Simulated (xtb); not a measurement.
**C4H5FO2 (SMILES C=C(F)C(=O)OC) at GFN0-xTB**

Aim: the vertical singlet–triplet gap of C4H5FO2 at GFN0-xTB, from 2 runs. 

The calculation is run with xtb 6.7.1.

### 1 The molecule

The species is C4H5FO2 (12 atoms), meant as a singlet with charge 0. As SMILES, `C=C(F)C(=O)OC`. The shape was relaxed beforehand at GFN2-xTB. This is one conformer, not always the lowest.

Bond lengths: C1–C2 1.324 Å, C2–F3 1.344 Å, C2–C4 1.490 Å, C4–O5 1.205 Å, C4–O6 1.330 Å, O6–C7 1.419 Å, C1–H8 1.075 Å, C1–H9 1.074 Å, C7–H10 1.092 Å, C7–H11 1.092 Å, C7–H12 1.087 Å. Some angles: C1–C2–F3 121.4°, C1–C2–C4 123.6°, F3–C2–C4 115.0°, C2–C4–O5 123.3°, C2–C4–O6 111.9°, O5–C4–O6 124.8°, C4–O6–C7 116.2°, C2–C1–H8 121.7°, C2–C1–H9 119.2°, O6–C7–H10 110.3°.

### 2 Energy and gradient at GFN0-xTB

Input file coord:

```
$coord
     -2.703820139115     -1.595665842373      3.585604143387  c
     -0.584681262959     -1.337264692091      2.279727802226  c
      1.580245677196     -2.424121775409      3.043744074412  f
     -0.392874061310      0.150932425574     -0.103764861503  c
     -2.165267090857      1.214678158387     -1.060022972348  o
      1.947438360472      0.153672528455     -1.021737121063  o
      2.328048099233      1.524687729132     -3.295304416122  c
     -2.773267574195     -2.681351295493      5.301192005629  h
     -4.395899808366     -0.696930994762      2.915450567811  h
      1.143529969795      0.756098319724     -4.799828767504  h
      1.844977409995      3.511942619050     -3.020500443079  h
      4.317400585149      1.319180013079     -3.760498296222  h
$end
```

Run with:

```console
$ xtb coord --gfn0 -c 0 --grad --parallel 1 | tee run.log
```

Log:

```text
* xtb version 6.7.1
[...]
[WARNING] Please study the warnings concerning your input carefully
-1- prog_main_parseArguments: The use of '--gfn0' is discouraged, please use '--gfn 0' next time
########################################################################
[...]
          :  # basis functions                  38          :
[...]
          :  # electrons                        40          :
[...]
 Zeroth order Hamiltonian       ...        0 min,  0.000 sec ( 16.514%)
[...]
         ::                     SUMMARY                     ::
         :::::::::::::::::::::::::::::::::::::::::::::::::::::
         :: total energy             -21.607490363505 Eh    ::
         :: gradient norm              0.043358660469 Eh/a0 ::
         :: HOMO-LUMO gap              3.315266386984 eV    ::
         ::.................................................::
         :: H0 energy                -21.697982366579 Eh    ::
         :: repulsion energy           0.231151926692 Eh    ::
         :: electrostat energy        -0.087403956293 Eh    ::
         :: -> Gsolv                   0.000000000000 Eh    ::
         ::    -> Gsasa                0.000000000000 Eh    ::
         ::    -> Gshift               0.000000000000 Eh    ::
         :: dispersion energy         -0.003189388570 Eh    ::
         :: short-range corr.         -0.050066578755 Eh    ::
         :: add. restraining           0.000000000000 Eh    ::
         :: total charge              -0.000000000000 e     ::
         :::::::::::::::::::::::::::::::::::::::::::::::::::::
[...]
        20        2.0000           -0.4066012             -11.0642 (HOMO)
        21                         -0.2847674              -7.7489 (LUMO)
[...]
     #   Z          covCN         q      C6AA      α(0)
     1   6          2.841    -0.414    42.469    10.646
     2   6          2.745     0.233    24.429     8.067
     3   9          0.787    -0.217    11.458     3.899
     4   6          2.730     0.560    18.948     7.104
     5   8          0.857    -0.566    25.216     6.738
     6   8          1.705    -0.360    19.920     6.039
     7   6          3.660    -0.068    24.672     7.207
     8   1          0.926     0.215     1.027     1.585
     9   1          0.926     0.225     0.980     1.548
    10   1          0.924     0.135     1.496     1.913
    11   1          0.924     0.135     1.498     1.914
    12   1          0.925     0.123     1.590     1.972
[...]
     #   Z sym  total        # sym  WBO       # sym  WBO       # sym  WBO
 ---------------------------------------------------------------------------
     1   6      3.989 --     2      1.846     8      0.976     9      0.975
     2   6      3.855 --     1      1.846     4      0.982     3      0.954
     3   9      1.094 --     2      0.954
     4   6      3.891 --     5      1.624     6      1.220     2      0.982
     5   8      1.949 --     4      1.624     6      0.200
     6   8      2.479 --     4      1.220     7      0.979     5      0.200
     7   6      3.951 --    12      0.985     6      0.979    10      0.978
                            11      0.978
     8   1      0.988 --     1      0.976
     9   1      0.991 --     1      0.975
    10   1      0.994 --     7      0.978
    11   1      0.994 --     7      0.978
    12   1      1.002 --     7      0.985
[...]
          | TOTAL ENERGY              -21.607490363505 Eh   |
          | GRADIENT NORM               0.043358660469 Eh/α |
          | HOMO-LUMO GAP               3.315266386984 eV   |
           -------------------------------------------------
[...]
```

Standard error:

```text
normal termination of xtb
```

It took 0.03 s on 1 thread of Arm Neoverse N1, shared host.

### 3 The triplet at the same level

Input file detailed.inp:

```
$chrg 0
$spin 2
$end
```

Input file mol.xyz:

```xyz
12

C     -1.43080000    -0.84439000     1.89742000
C     -0.30940000    -0.70765000     1.20638000
F      0.83623000    -1.28279000     1.61068000
C     -0.20790000     0.07987000    -0.05491000
O     -1.14581000     0.64278000    -0.56094000
O      1.03054000     0.08132000    -0.54068000
C      1.23195000     0.80683000    -1.74380000
H     -1.46755000    -1.41891000     2.80527000
H     -2.32621000    -0.36880000     1.54279000
H      0.60513000     0.40011000    -2.53996000
H      0.97632000     1.85844000    -1.59838000
H      2.28467000     0.69808000    -1.98997000
```

Run with:

```console
$ xtb mol.xyz --gfn 0 -I detailed.inp --grad --dipole -P 1 > run.log 2> xtb.err
```

Log, shortened:

```text
* xtb version 6.7.1
[...]
          :  # basis functions                  38          :
[...]
          :  # electrons                        40          :
[...]
 Zeroth order Hamiltonian       ...        0 min,  0.001 sec ( 16.952%)
[...]
         ::                     SUMMARY                     ::
         :::::::::::::::::::::::::::::::::::::::::::::::::::::
         :: total energy             -21.485664149700 Eh    ::
         :: gradient norm              0.135534689862 Eh/a0 ::
         :: HOMO-LUMO gap              2.990703233554 eV    ::
         ::.................................................::
         :: H0 energy                -21.576156152780 Eh    ::
         :: repulsion energy           0.231151926698 Eh    ::
         :: electrostat energy        -0.087403956293 Eh    ::
         :: -> Gsolv                   0.000000000000 Eh    ::
         ::    -> Gsasa                0.000000000000 Eh    ::
         ::    -> Gshift               0.000000000000 Eh    ::
         :: dispersion energy         -0.003189388570 Eh    ::
         :: short-range corr.         -0.050066578755 Eh    ::
         :: add. restraining           0.000000000000 Eh    ::
         :: total charge               0.000000000000 e     ::
         :::::::::::::::::::::::::::::::::::::::::::::::::::::
[...]
        21        1.0000           -0.2847674              -7.7489 (HOMO)
        22                         -0.1748610              -4.7582 (LUMO)
[...]
          | TOTAL ENERGY              -21.485664149700 Eh   |
          | GRADIENT NORM               0.135534689862 Eh/α |
          | HOMO-LUMO GAP               2.990703233554 eV   |
           -------------------------------------------------
[...]
```

Standard error:

```text
normal termination of xtb
```

It took 0.03 s on 1 thread of Arm Neoverse N1, shared host.

### 4 What came out

At GFN0-xTB:

| quantity | value |
| --- | --- |
| singlet: total energy | -21.60749 Eh |
| singlet: dipole moment | 1.84 D |
| singlet: HOMO energy | -11.06 eV |
| singlet: LUMO energy | -7.75 eV |
| singlet: HOMO–LUMO gap | 3.32 eV |
| singlet: dispersion energy | -8.37 kJ/mol |
| singlet: largest force on an atom | 1.370 eV/Å |
| singlet: mean polarisability (D4 model) | 58.6 bohr³ |
| triplet: total energy | -21.48566 Eh |
| triplet: dipole moment | 5.30 D |
| triplet: HOMO energy (partly filled) | -7.75 eV |
| triplet: LUMO energy | -4.76 eV |
| triplet: dispersion energy | -8.37 kJ/mol |
| triplet: largest force on an atom | 4.849 eV/Å |
| triplet: mean polarisability (D4 model) | 58.6 bohr³ |
| vertical energy of the triplet above the singlet | 3.315 eV |

What this shows: The method runs without spin polarisation, so open shells lack the exchange term that lowers high spin: such gaps come out too high and can have the wrong sign. The largest force (singlet) is 1.37 eV/Å: the shape isn't a stationary point for this species at this level. At this shape the triplet lies 3.32 eV (320 kJ/mol) above the singlet.
